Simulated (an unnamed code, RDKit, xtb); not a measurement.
# C12H30NO3SiTa: ranking a sample of isomers, part 3 of 3

Which of a sample of isomers of C12H30NO3SiTa is the most stable in the gas at 298.15 K, and what are its properties? The sample is small against all isomers, and the most stable one of this formula need not be in it. One structure proposed beforehand is put among the starts (marked given), to see whether the search confirms or beats it.

xtb, the unnamed code and PySCF; isolated molecules.

### 14 The anion at the same geometry (PBE0/def2-SVP)

input.yaml

```yaml
crystal:
  periodic: [false, false, false]
  atoms:
    - {symbol: C, position_ang: [-2.007245, 1.058154, -2.809049]}
    - {symbol: C, position_ang: [-0.553939, 0.824766, -3.221881]}
    - {symbol: C, position_ang: [-0.292475, -0.611586, -3.674797]}
    - {symbol: C, position_ang: [-0.244628, -3.816797, -0.349184]}
    - {symbol: C, position_ang: [-2.851713, -2.152718, -0.328569]}
    - {symbol: C, position_ang: [-1.225062, -2.511328, 2.278684]}
    - {symbol: C, position_ang: [-0.534148, 2.176716, 2.068183]}
    - {symbol: C, position_ang: [0.012668, 1.336409, 3.222296]}
    - {symbol: C, position_ang: [-1.998376, 1.868293, 1.755698]}
    - {symbol: C, position_ang: [3.486004, -0.912143, 0.024757]}
    - {symbol: C, position_ang: [3.362811, -1.921975, -1.116404]}
    - {symbol: C, position_ang: [3.188363, -1.527656, 1.391961]}
    - {symbol: N, position_ang: [-0.193170, -0.866558, 0.025422]}
    - {symbol: O, position_ang: [0.318346, 1.171050, -2.149188]}
    - {symbol: O, position_ang: [0.269699, 1.988603, 0.906292]}
    - {symbol: O, position_ang: [2.626428, 0.199369, -0.214597]}
    - {symbol: Si, position_ang: [-1.110324, -2.307942, 0.399333]}
    - {symbol: Ta, position_ang: [0.755406, 0.622660, -0.357947]}
    - {symbol: H, position_ang: [-2.153035, 2.104797, -2.475449]}
    - {symbol: H, position_ang: [-2.698478, 0.861862, -3.653397]}
    - {symbol: H, position_ang: [-2.278563, 0.382705, -1.971255]}
    - {symbol: H, position_ang: [-0.302619, 1.516772, -4.058911]}
    - {symbol: H, position_ang: [-0.521122, -1.316868, -2.848949]}
    - {symbol: H, position_ang: [0.770688, -0.742699, -3.958867]}
    - {symbol: H, position_ang: [-0.922416, -0.874818, -4.548203]}
    - {symbol: H, position_ang: [-0.122352, -3.696342, -1.445275]}
    - {symbol: H, position_ang: [-0.825111, -4.745499, -0.169159]}
    - {symbol: H, position_ang: [0.764162, -3.954135, 0.090948]}
    - {symbol: H, position_ang: [-2.813578, -2.072701, -1.434203]}
    - {symbol: H, position_ang: [-3.476511, -3.033217, -0.071252]}
    - {symbol: H, position_ang: [-3.360712, -1.246410, 0.059213]}
    - {symbol: H, position_ang: [-1.763136, -3.442885, 2.551667]}
    - {symbol: H, position_ang: [-1.765160, -1.658236, 2.737785]}
    - {symbol: H, position_ang: [-0.213291, -2.554908, 2.731755]}
    - {symbol: H, position_ang: [-0.443102, 3.255346, 2.334423]}
    - {symbol: H, position_ang: [-0.063288, 0.256707, 2.976947]}
    - {symbol: H, position_ang: [-0.555485, 1.522902, 4.155992]}
    - {symbol: H, position_ang: [1.077966, 1.578475, 3.408276]}
    - {symbol: H, position_ang: [-2.355862, 2.491095, 0.911514]}
    - {symbol: H, position_ang: [-2.643860, 2.067672, 2.634694]}
    - {symbol: H, position_ang: [-2.108407, 0.801260, 1.471222]}
    - {symbol: H, position_ang: [4.523087, -0.503467, 0.032768]}
    - {symbol: H, position_ang: [2.334279, -2.337826, -1.147755]}
    - {symbol: H, position_ang: [3.573082, -1.435782, -2.089727]}
    - {symbol: H, position_ang: [4.074846, -2.761635, -0.985002]}
    - {symbol: H, position_ang: [3.889666, -2.356224, 1.617007]}
    - {symbol: H, position_ang: [2.152862, -1.926369, 1.410467]}
    - {symbol: H, position_ang: [3.280946, -0.765032, 2.190781]}
basis:
  gaussian:
    orbitals: def2-SVP
hamiltonian:
  xc: pbe0
total_charge: -1
scf:
  lower_state_search: "off"
magnetization:
  spin_polarized: true
  initial_magnetization: 1
```

Started as:

```console
$ dft run input.yaml --threads 8 --pin off --max-ram 20880MiB --events-out events.jsonl --progress --plain --runs-dir runs
```

The log of the run, shortened:

```text
Warning: RAYON_NUM_THREADS=8 ignored (pool sized by the plan → 8); use --threads N
Functional definition: PBE0
  name "PBE0"
[...]
4337 factors; integrals over basis functions are off by at most 1.2e-3 eV
[...]
mean field -29955.28119817 eV, -1100.8362796140 hartree, gradient 1.4e-6 eV, S^2 0.752893; 0 other end points of the search recorded, 0 dependent functions left out
reference -29955.28124889 eV, -1100.8362814777 hartree; 81, 80 occupied and 343, 344 virtual orbitals, 4337 factors
Total energy: -29955.28124889 eV, -1100.8362814777 hartree
Checks for a lower state left out: stability, starts, cluster_reference, orbital_swaps, neighbouring_geometries, increment
```

Run time: 43 s. Hardware: 8 threads of Intel Xeon Platinum 8375C at 2.90GHz (Ice Lake), shared host; peak memory 3.3 GiB.

Parent less the species with the added electron: -1.65 eV. The extra electron isn't bound at this geometry, so the number measures the basis, not the molecule.

### 15 The triplet at the same geometry (PBE0/def2-SVP)

Edit input.yaml of step 14 so:

```diff
@@ -1 +1,4 @@
+basis:
+  gaussian:
+    orbitals: def2-SVP
 crystal:
@@ -15,3 +18,3 @@
     - {symbol: C, position_ang: [3.188363, -1.527656, 1.391961]}
-    - {symbol: N, position_ang: [-0.193170, -0.866558, 0.025422]}
+    - {symbol: "N", position_ang: [-0.193170, -0.866558, 0.025422]}
     - {symbol: O, position_ang: [0.318346, 1.171050, -2.149188]}
@@ -51,12 +54,6 @@
     - {symbol: H, position_ang: [3.280946, -0.765032, 2.190781]}
-basis:
-  gaussian:
-    orbitals: def2-SVP
-hamiltonian:
-  xc: pbe0
-total_charge: -1
-scf:
-  lower_state_search: "off"
 magnetization:
   spin_polarized: true
-  initial_magnetization: 1
+  initial_magnetization: 2
+hamiltonian:
+  xc: {name: PBE0}
```

Started as:

```console
$ dft run input.yaml --threads 8 --pin off --max-ram 20880MiB --events-out events.jsonl --progress --plain --runs-dir runs
```

The log of the run, shortened:

```text
Warning: RAYON_NUM_THREADS=8 ignored (pool sized by the plan → 8); use --threads N
[... 2 set-up lines as earlier in the session ...]
[...]
4337 factors; integrals over basis functions are off by at most 1.2e-3 eV
[...]
mean field -29951.95015371 eV, -1100.7138659877 hartree, gradient 6.0e-6 eV, S^2 2.005346; 6 other end points of the search recorded, 0 dependent functions left out
reference -29951.95020927 eV, -1100.7138680296 hartree; 81, 79 occupied and 343, 345 virtual orbitals, 4337 factors
Total energy: -29951.95020927 eV, -1100.7138680296 hartree
```

Wall time 3.4 min (8 threads of Intel Xeon Platinum 8375C at 2.90GHz (Ice Lake), shared host); peak memory 4.7 GiB.

It lies 4.98 eV above the singlet.

### 16 Results

This closing draws on all 3 parts.

| quantity | value |
| --- | --- |
| lowest structure found | CC(C)[O][Ta](=[N][Si](C)(C)C)([O]C(C)C)[O]C(C)C, singlet |
| next finalist | CC(C)[O][Ta](=[N][Si](C)(C)C)([O]C(C)C)[O]C(C)C, singlet, 3.4 kcal/mol higher in G |
| share at equilibrium, among the finalists | 99.7 % |
| funnel | 16 starts, 12 minima at GFN2-xTB, 8 screening runs, 3 relaxed, 3 ranked |
| dipole moment (PBE0/def2-SVP) | 1.18 D |
| HOMO energy (PBE0/def2-SVP) | -7.07 eV |
| LUMO energy (PBE0/def2-SVP) | 0.25 eV |
| HOMO–LUMO gap (PBE0/def2-SVP) | 7.32 eV |
| vertical ionisation energy | 8.40 eV |
| vertical electron affinity | -1.65 eV (unbound: the value depends on the basis) |
| vertical triplet less singlet | +4.98 eV |

What this shows: The lowest structure found is `CC(C)[O][Ta](=[N][Si](C)(C)C)([O]C(C)C)[O]C(C)C`. The next finalist is drawn with the same bonds. GFN2-xTB, r2SCAN-D4/def2-SVP and PBE-D3(BJ)/def2-SVP already put its bonding pattern lowest among the structures in one piece. Spin-orbit coupling, which matters for elements this heavy, is left out. 2 minima inside the window were never screened. The search is not exhaustive (a finite list of starts, one conformer a finalist), so a lower isomer can't be ruled out. Only 1 drawn pattern was tried, so whole families of isomers are missing, and the result ranks this sample alone. The lowest isomer need not be the one that is made and kept in a bottle, which depends on barriers.
